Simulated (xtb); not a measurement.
**C2H4Sn (Sn(CCH)H3) at GFN2-xTB**

Wanted: a structure relaxation of C2H4Sn (Sn(CCH)H3). 

The calculation is run with xtb 6.7.1.

9 further runs of the same task are left out: 9 set aside as unsound or not needed.

### Step 1. The molecule

C2H4Sn has 7 atoms, charge 0, and is taken as a singlet. As SMILES, `[H][Sn]([H])([H])[C]#C`. The shape comes from GFN2-xTB, which is rough for such elements, and wasn't checked as a minimum. The run starts from this shape.

Bond lengths: Sn1–C2 2.060 Å, C2–C3 1.201 Å, C3–H4 1.053 Å, Sn1–H5 1.651 Å, Sn1–H6 1.651 Å, Sn1–H7 1.651 Å. Angles: Sn1–C2–C3 179.6°, C2–Sn1–H5 108.4°, C2–Sn1–H6 108.7°, C2–Sn1–H7 108.7°, C2–C3–H4 179.9°, H5–Sn1–H6 110.5°, H5–Sn1–H7 110.1°, H6–Sn1–H7 110.4°.

### Step 2. A geometry optimisation at GFN2-xTB

File .CHRG:

```
0
```

File .UHF:

```
0
```

File struc.tmol:

```
$coord
     -0.013851692494     -0.011565123883     -2.174073214598  sn
     -0.002853486448      0.009410836101      1.718044506204  c
      0.017064226905      0.026569549312      3.987718965447  c
      0.037813419754      0.037662241664      5.976806889705  h
      2.943588589807     -0.016629589897     -3.167936875323  h
     -1.499951214160      2.538884842957     -3.184793232354  h
     -1.481809843364     -2.584332756254     -3.155767039080  h
$end
```

On the command line:

```sh
xtb struc.tmol --opt vtight --gfn 2 > run.log 2> xtb.err
```

What it wrote:

```text
* xtb version 6.7.1
   ID    Z sym.   atoms
    1   50 sn     1
    2    6 c      2, 3
    3    1 h      4-7

           -------------------------------------------------
          |                Calculation Setup                |
           -------------------------------------------------

          program call               : xtb struc.tmol --opt vtight --gfn 2
          coordinate file            : struc.tmol
          omp threads                :                     1

           -------------------------------------------------
          |                 G F N 2 - x T B                 |
           -------------------------------------------------

      * Hamiltonian:
        H0-scaling (s, p, d)           1.850000    2.230000    2.230000
        zeta-weighting                 0.500000
      * Dispersion:
        s8                             2.700000
        a1                             0.520000
        a2                             5.000000
        s9                             5.000000
      * Repulsion:
        kExp                           1.500000    1.000000
        rExp                           1.000000
      * Coulomb:
        alpha                          2.000000
        third order                    shell-resolved
        anisotropic                    true
        a3                             3.000000
        a5                             4.000000
        cn-shift                       1.200000
        cn-exp                         4.000000
        max-rad                        5.000000

          ...................................................
          :                      SETUP                      :
          :.................................................:
          :  # basis functions                  22          :
          :  # atomic orbitals                  21          :
          :  # shells                           11          :
          :  # electrons                        16          :
          :  max. iterations                   250          :
          :  Hamiltonian                  GFN2-xTB          :
          :  restarted?                      false          :
          :  GBSA solvation                  false          :
          :  PC potential                    false          :
          :  electronic temp.          300.0000000     K    :
          :  accuracy                    1.0000000          :
          :  -> integral cutoff          0.2500000E+02      :
          :  -> integral neglect         0.1000000E-07      :
          :  -> SCF convergence          0.1000000E-05 Eh   :
          :  -> wf. convergence          0.1000000E-03 e    :
          :  Broyden damping             0.4000000          :
          :  net charge                          0          :
          :  unpaired electrons                  0          :
          ...................................................

 iter      E             dE          RMSdq      gap      omega  full diag
   1     -8.3203206 -0.832032E+01  0.130E+01    4.62       0.0  T
   2     -8.3765923 -0.562717E-01  0.116E+01    6.16       1.0  T
   3     -8.4553672 -0.787749E-01  0.500E+00    6.35       1.0  T
[... 8 lines of this table left out ...]
  12     -8.4570784 -0.156323E-09  0.154E-04    6.26     245.3  T

   *** convergence criteria satisfied after 12 iterations ***

         #    Occupation            Energy/Eh            Energy/eV
      -------------------------------------------------------------
         1        2.0000           -0.7574487             -20.6112
         2        2.0000           -0.6097958             -16.5934
         3        2.0000           -0.5222651             -14.2116
[... 9 lines of this table left out ...]
        13                         -0.1127271              -3.0675
       ...                                ...                  ...
        21                          1.2785035              34.7899
      -------------------------------------------------------------
                  HL-Gap            0.2300410 Eh            6.2597 eV
             Fermi-level           -0.3094826 Eh           -8.4214 eV

 SCC (total)                   0 d,  0 h,  0 min,  0.004 sec
 SCC setup                      ...        0 min,  0.000 sec (  2.313%)
 Dispersion                     ...        0 min,  0.000 sec (  1.044%)
 classical contributions        ...        0 min,  0.000 sec (  0.443%)
 integral evaluation            ...        0 min,  0.001 sec ( 13.667%)
 iterations                     ...        0 min,  0.002 sec ( 54.962%)
 molecular gradient             ...        0 min,  0.001 sec ( 24.367%)
 printout                       ...        0 min,  0.000 sec (  3.012%)

[... 3 lines left out ...]
         :: total energy              -8.301640307360 Eh    ::
[... 39 lines left out ...]
          :   energy convergence         0.1000000E-06 Eh   :
          :   grad. convergence          0.2000000E-03 Eh/α :
[... 26 lines left out ...]
 * total energy  :    -8.3016403 Eh     change       -0.5584866E-11 Eh
[... 16 lines left out ...]
 * total energy  :    -8.3016370 Eh     change        0.3263758E-05 Eh
[... 18 lines left out ...]
 * total energy  :    -8.3016419 Eh     change       -0.4813180E-05 Eh
[... 18 lines left out ...]
 * total energy  :    -8.3016406 Eh     change        0.1239233E-05 Eh
[... 18 lines left out ...]
 * total energy  :    -8.3016424 Eh     change       -0.1752391E-05 Eh
[... 18 lines left out ...]
 * total energy  :    -8.3016412 Eh     change        0.1144888E-05 Eh
[... 18 lines left out ...]
 * total energy  :    -8.3016427 Eh     change       -0.1442974E-05 Eh
[... 17 lines left out ...]
 * total energy  :    -8.3016427 Eh     change       -0.6864976E-08 Eh
[... 4 lines left out ...]
   *** GEOMETRY OPTIMIZATION CONVERGED AFTER 8 ITERATIONS ***
[... 2 lines left out ...]
 total energy gain   :        -0.0000024 Eh       -0.0015 kcal/mol
[... 15 lines left out ...]
 final structure:
[... 29 lines left out ...]
          |                Final Singlepoint                |
[... 18 lines left out ...]
          :  -> SCF convergence          0.1000000E-05 Eh   :
          :  -> wf. convergence          0.1000000E-03 e    :
[... 10 lines left out ...]
   *** convergence criteria satisfied after 3 iterations ***

         #    Occupation            Energy/Eh            Energy/eV
      -------------------------------------------------------------
         1        2.0000           -0.7574461             -20.6112
         2        2.0000           -0.6098995             -16.5962
         3        2.0000           -0.5223443             -14.2137
[... 9 lines of this table left out ...]
        13                         -0.1124959              -3.0612
       ...                                ...                  ...
        21                          1.2784694              34.7889
      -------------------------------------------------------------
                  HL-Gap            0.2300856 Eh            6.2609 eV
             Fermi-level           -0.3095746 Eh           -8.4240 eV

 SCC (total)                   0 d,  0 h,  0 min,  0.002 sec
 SCC setup                      ...        0 min,  0.000 sec (  2.612%)
 Dispersion                     ...        0 min,  0.000 sec (  0.775%)
 classical contributions        ...        0 min,  0.000 sec (  0.317%)
 integral evaluation            ...        0 min,  0.001 sec ( 24.121%)
 iterations                     ...        0 min,  0.001 sec ( 22.883%)
 molecular gradient             ...        0 min,  0.001 sec ( 43.577%)
 printout                       ...        0 min,  0.000 sec (  5.392%)

         :::::::::::::::::::::::::::::::::::::::::::::::::::::
         ::                     SUMMARY                     ::
         :::::::::::::::::::::::::::::::::::::::::::::::::::::
         :: total energy              -8.301642674902 Eh    ::
         :: gradient norm              0.000056165796 Eh/a0 ::
         :: HOMO-LUMO gap              6.260948819338 eV    ::
         ::.................................................::
         :: SCC energy                -8.457082012535 Eh    ::
         :: -> isotropic ES            0.001736734499 Eh    ::
         :: -> anisotropic ES          0.000667585309 Eh    ::
         :: -> anisotropic XC          0.008770632555 Eh    ::
         :: -> dispersion             -0.003152561230 Eh    ::
         :: repulsion energy           0.155439337633 Eh    ::
         :: add. restraining           0.000000000000 Eh    ::
         :: total charge              -0.000000000000 e     ::
         :::::::::::::::::::::::::::::::::::::::::::::::::::::

           -------------------------------------------------
          |                Property Printout                |
           -------------------------------------------------

    * Orbital Energies and Occupations

         #    Occupation            Energy/Eh            Energy/eV
      -------------------------------------------------------------
         1        2.0000           -0.7574461             -20.6112
         2        2.0000           -0.6098995             -16.5962
         3        2.0000           -0.5223443             -14.2137
[... 15 lines of this table left out ...]
        19                          0.6150460              16.7363
       ...                                ...                  ...
        21                          1.2784694              34.7889
      -------------------------------------------------------------
                  HL-Gap            0.2300856 Eh            6.2609 eV
             Fermi-level           -0.3095746 Eh           -8.4240 eV

     #   Z          covCN         q      C6AA      α(0)
     1  50 sn       3.707     0.037   333.755    33.324
     2   6 c        1.871    -0.055    32.626     9.226
     3   6 c        1.918    -0.080    33.292     9.318
     4   1 h        0.928     0.081     1.967     2.193
     5   1 h        0.936     0.006     2.958     2.689
     6   1 h        0.936     0.006     2.957     2.689
     7   1 h        0.936     0.006     2.958     2.689

 Mol. C6AA /au·bohr⁶  :       1313.266584
 Mol. C8AA /au·bohr⁸  :      83385.664818
 Mol. α(0) /au        :         62.127158

Wiberg/Mayer (AO) data.
largest (>0.10) Wiberg bond orders for each atom

 ---------------------------------------------------------------------------
     #   Z sym  total        # sym  WBO       # sym  WBO       # sym  WBO
 ---------------------------------------------------------------------------
     1  50 sn   3.150 --     2 c    0.819     7 h    0.756     5 h    0.756
                             6 h    0.756
     2   6 c    3.955 --     3 c    2.925     1 sn   0.819
     3   6 c    3.972 --     2 c    2.925     4 h    0.961
     4   1 h    0.993 --     3 c    0.961
     5   1 h    1.000 --     1 sn   0.756
     6   1 h    1.000 --     1 sn   0.756
     7   1 h    1.000 --     1 sn   0.756
 ---------------------------------------------------------------------------

Topologies differ in total number of bonds
Writing topology from bond orders to xtbtopo.mol

molecular dipole:
                 x           y           z       tot (Debye)
 q only:       -0.000      -0.000      -0.065
   full:        0.000       0.000       0.049       0.125
molecular quadrupole (traceless):
                xx          xy          yy          xz          yz          zz
 q only:       -0.867      -0.000      -0.867       0.010       0.016       1.733
  q+dip:       -2.648      -0.001      -2.647       0.031       0.049       5.295
   full:       -1.683       0.000      -1.682       0.020       0.030       3.365

           -------------------------------------------------
          |                Geometry Summary                 |
           -------------------------------------------------

      molecular mass/u    :      146.7633474
   center of mass at/Å    :       -0.0025576      -0.0042914      -0.6956529
  moments of inertia/u·Å² :        0.7401356E+01   0.1716477E+03   0.1716494E+03
rotational constants/cm⁻¹ :        0.2277641E+01   0.9821062E-01   0.9820965E-01

 * 5 selected distances

     #   Z          #   Z                                           value/Å
     1  50 sn       2   6 c                                       2.0593284 (max)
     2   6 c        3   6 c                                       1.2011178 (min)
     1  50 sn       5   1 h                                       1.6512681
     1  50 sn       6   1 h                                       1.6512632
     1  50 sn       7   1 h                                       1.6512723

 * 3 distinct bonds (by element types)

   Z      Z             #   av. dist./Å        max./Å        min./Å
   6 C    6 C           1     1.2011178     1.2011178     1.2011178
   1 H   50 Sn          3     1.6512679     1.6512723     1.6512632
   6 C   50 Sn          1     2.0593284     2.0593284     2.0593284

optimized geometry written to: xtbopt.tmol

           -------------------------------------------------
          | TOTAL ENERGY               -8.301642674902 Eh   |
          | GRADIENT NORM               0.000056165796 Eh/α |
          | HOMO-LUMO GAP               6.260948819338 eV   |
           -------------------------------------------------

------------------------------------------------------------------------
------------------------------------------------------------------------
 total:
 * wall-time:     0 d,  0 h,  0 min,  0.036 sec
 *  cpu-time:     0 d,  0 h,  0 min,  0.036 sec
 * ratio c/w:     0.998 speedup
 SCF:
 * wall-time:     0 d,  0 h,  0 min,  0.004 sec
 *  cpu-time:     0 d,  0 h,  0 min,  0.004 sec
 * ratio c/w:     0.999 speedup
 ANC optimizer:
 * wall-time:     0 d,  0 h,  0 min,  0.022 sec
 *  cpu-time:     0 d,  0 h,  0 min,  0.022 sec
 * ratio c/w:     0.997 speedup
```

Standard error:

```text
normal termination of xtb
```

It took 0.066 s on 1 thread of Intel Xeon at 2.70GHz, shared host.

Step by step:

```tsv
step	energy from the first frame kept (eV)
0	0.0000
1	0.0001
2	0.0000
3	0.0000
4	-0.0001
5	0.0000
6	-0.0001
7	-0.0001
```

After the run. Bond lengths: Sn1–C2 2.059 Å, C2–C3 1.201 Å, C3–H4 1.053 Å, Sn1–H5 1.651 Å, Sn1–H6 1.651 Å, Sn1–H7 1.651 Å. Angles: Sn1–C2–C3 180.0°, C2–Sn1–H5 108.6°, C2–Sn1–H6 108.6°, C2–Sn1–H7 108.7°, C2–C3–H4 180.0°, H5–Sn1–H6 110.3°, H5–Sn1–H7 110.3°, H6–Sn1–H7 110.3°.

### Step 3. What came out

At GFN2-xTB:

| quantity | value |
| --- | --- |
| total energy at the end | -8.30164 Eh |
| dipole moment | 0.12 D |
| HOMO energy | -11.55 eV |
| LUMO energy | -5.29 eV |
| HOMO–LUMO gap | 6.26 eV |
| dispersion energy | -8.28 kJ/mol |
| mean polarisability (D4 model) | 62.1 bohr³ |

What this shows: At the final geometry: Bond lengths: Sn1–C2 2.059 Å, C2–C3 1.201 Å, C3–H4 1.053 Å, Sn1–H5 1.651 Å, Sn1–H6 1.651 Å, Sn1–H7 1.651 Å. Angles: Sn1–C2–C3 180.0°, C2–Sn1–H5 108.6°, C2–Sn1–H6 108.6°, C2–Sn1–H7 108.7°, C2–C3–H4 180.0°, H5–Sn1–H6 110.3°, H5–Sn1–H7 110.3°, H6–Sn1–H7 110.3°. The optimisation took 8 steps and changed the energy by -0.000 eV.
